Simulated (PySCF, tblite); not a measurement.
**C5H10SeSi: geometry, infrared bands and NMR shifts**

What infrared bands and NMR shifts should C5H10SeSi (`C=CC[Se][SiH2]C=C`) show?

The runs use tblite 0.8.0 and PySCF 2.14.0, with density-fitted response routines of our own; the level of theory stands in each step. All values are computed, except where a source is named. Atoms are numbered from 0 throughout.

## Step 1: Starting geometry

17 atoms, charge 0, multiplicity 1; geometry from: force field or distance geometry start.

Bonds of the start (Å): C0–C1 1.33, C1–C2 1.51, C2–Se3 1.94, Se3–Si4 2.30, Si4–C5 1.84, C5–C6 1.34, C0–H7 1.08, C0–H8 1.10, C1–H9 1.07, C2–H10 1.11, C2–H11 1.10, Si4–H12 1.46, Si4–H13 1.46, C5–H14 1.09, C6–H15 1.08, C6–H16 1.09.

## Step 2: Relaxing the molecule with GFN2-xTB

The job: settings as JSON, then the geometry in Å.

```
{"job": {"kind": "relax", "xc": "GFN2-xTB", "basis": "xTB"}, "charge": 0, "multiplicity": 1}
C     -2.831800     1.257700     0.705200
C     -2.715100     0.438500    -0.336900
C     -1.832900    -0.767900    -0.103900
Se    -0.364200    -0.741100    -1.369600
Si     1.559300    -1.309300    -0.235800
C      2.294600     0.311600     0.236900
C      3.437800     0.763200    -0.289100
H     -3.424400     2.164400     0.700100
H     -2.314400     1.029300     1.648900
H     -3.195300     0.591800    -1.276800
H     -1.454900    -0.731600     0.940500
H     -2.440400    -1.662500    -0.279000
H      2.442900    -2.130100    -1.062800
H      1.255200    -2.051900     0.989800
H      1.774600     0.919300     0.980900
H      4.002400     0.201100    -1.021300
H      3.799700     1.729500     0.061800
```

The run is started by

```bash
> OMP_NUM_THREADS=1 python probes_run.py task.json out
```

One launch serves the whole session: the jobs run in the order shown.

**Question.** This job is followed by: GFN2-xTB harmonic vibrations, gas phase; GIAO PBE0/pcSseg-1 NMR shielding, non-relativistic, gas phase. What will the session give for the following? strongest single infrared mode (GFN2-xTB); zero-point energy (GFN2-xTB); 13C shifts against TMS (PBE0/pcSseg-1); 1H shifts against TMS (PBE0/pcSseg-1, means over atoms taken as alike); 77Se shifts against Me2Se (PBE0/pcSseg-1); 29Si shifts against TMS (PBE0/pcSseg-1); surface potential, least and greatest.

**Answer**, as computed:

| quantity | value |
| --- | --- |
| strongest single infrared mode (GFN2-xTB) | 686 cm⁻¹, 363 km/mol |
| zero-point energy (GFN2-xTB) | 79.6 kcal/mol |
| 13C shifts against TMS (PBE0/pcSseg-1) | 146.8, 143.4, 141.3, 121.6, 38.9 ppm |
| 1H shifts against TMS (PBE0/pcSseg-1, means over atoms taken as alike) | 6.73, 6.35, 6.31, 5.92, 5.40, 5.17, 5.16, 3.33 ppm |
| 77Se shifts against Me2Se (PBE0/pcSseg-1) | -122 ppm |
| 29Si shifts against TMS (PBE0/pcSseg-1) | -32.0 ppm |
| surface potential, least and greatest | -0.94 V and 0.95 V |

**Reading.** Over 166 steps the energy fell by 0.401 eV; of the close pairs, C2–Se3 changed most, 1.939 to 1.999 Å. The lowest mode is imaginary (34i cm⁻¹), so the xTB geometry is not a minimum. The strongest single mode, at 686 cm⁻¹, moves mainly H13 and H12. GFN2-xTB is a fitted tight-binding method: band positions and strengths are rough. Its intensities can rank the bands wrongly. At PBE0/pcSseg-1: The widest tensor belongs to Se3: span 867 ppm, with a paramagnetic part of -1122 ppm. At PBE0/pcSseg-1, counted by nearest atom on the grid, the HOMO lies on Se3 77 %, the LUMO on C5, C6 about 15 % each; Se3 11 %. Spin-orbit coupling is left out, which matters for shieldings and couplings at and beside the heavy atoms.

Wall-clock times with 17 atoms in the input: PBE0/pcSseg-1 NMR shielding in PySCF, 36 s, on one thread of Arm Neoverse V2. Time covers all that its run computed. The hosts were shared with other jobs, which can slow a run.
